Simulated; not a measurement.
# Ga2PN: the cost of one run

Computed with an electronic-structure code (DFT PBEsol, scalar-relativistic, plane waves, PAW, unless a step's input says otherwise).

1 further run of the same task is left out (set aside as unsound or not needed).

### Step 1. Starting point

It takes space group P3m1 (No. 156, trigonal). Conventional cell: a = 3.502 Å, b = 3.502 Å, c = 5.846 Å, α = 90.00°, β = 90.00°, γ = 120.00°. Ga (site symmetry 3m) is surrounded by 3 N at 2.09 Å and 1 P at 2.36 Å. Ga (site symmetry 3m) is surrounded by 1 N at 1.95 Å and 3 P at 2.25 Å. Around P (site symmetry 3m) lie 4 Ga at 2.25 to 2.36 Å. N (site symmetry 3m) is surrounded by 4 Ga at 1.95 to 2.09 Å.

Coordinates:

```
CELL_PARAMETERS angstrom
3.50221 0.00000 0.00000
-1.75111 3.03301 0.00000
0.00000 0.00000 5.84619
ATOMIC_POSITIONS crystal
Ga 0.00000 0.00000 0.46573
Ga 0.66667 0.33333 0.03948
P 0.00000 0.00000 0.86902
N 0.66667 0.33333 0.37378
```

The cell was made up by rule, so the compound may not exist in this form.

It is the result of an earlier relaxation at this level (volume 15.52 Å³/atom; gap on the mesh: none (metal)).

The cell was built by a swap of P by N on half of its sites in GaP; it need not be the stable form of this composition.

### Step 2. Relaxing at 5 GPa

At a set pressure the run lowers the enthalpy E + PV, so the energy alone may rise along the way.

input.yaml

```yaml
crystal:
  lattice:
    - [3.5022129815, 0.0, 0.0]
    - [-1.7511064908, 3.0330054114, 0.0]
    - [0.0, 0.0, 5.8461945984]
  atoms:
    - { symbol: Ga, position: [0.0, 0.0, 0.4657255349] }
    - { symbol: Ga, position: [0.6666666667, 0.3333333333, 0.0394808964] }
    - { symbol: P, position: [0.0, 0.0, 0.8690177583] }
    - { symbol: "N", position: [0.6666666667, 0.3333333333, 0.3737758103] }
basis:
  ecutwfc: 420
kpoints:
  mp_grid: { grid: [12, 12, 8] }
hamiltonian:
  xc: pbesol
scf:
  occupations: { method: fermi_dirac, width: 0.15 }
output:
  forces: true
  stress: true
  eigenvalues: true
  write_density: true
  write_potential: true
  elf: true
  volumetric_format: npy
relax:
  adjacent_minimum: "off"
  f_tol: 0.001
  max_steps: 60
  cell: { stress_tol: 0.02, p_target: 5.0 }
```

Launch:

```console
$ dft run input.yaml --threads 2 --pin off --max-ram 7168MiB --backend cpu --events-out ev --progress --plain --runs-dir out
```

What time and memory should one allow on 2 threads of Intel Xeon at 2.50GHz (Skylake/Cascade Lake), shared host?

About 4.1 min, with a peak of 0.54 GiB.
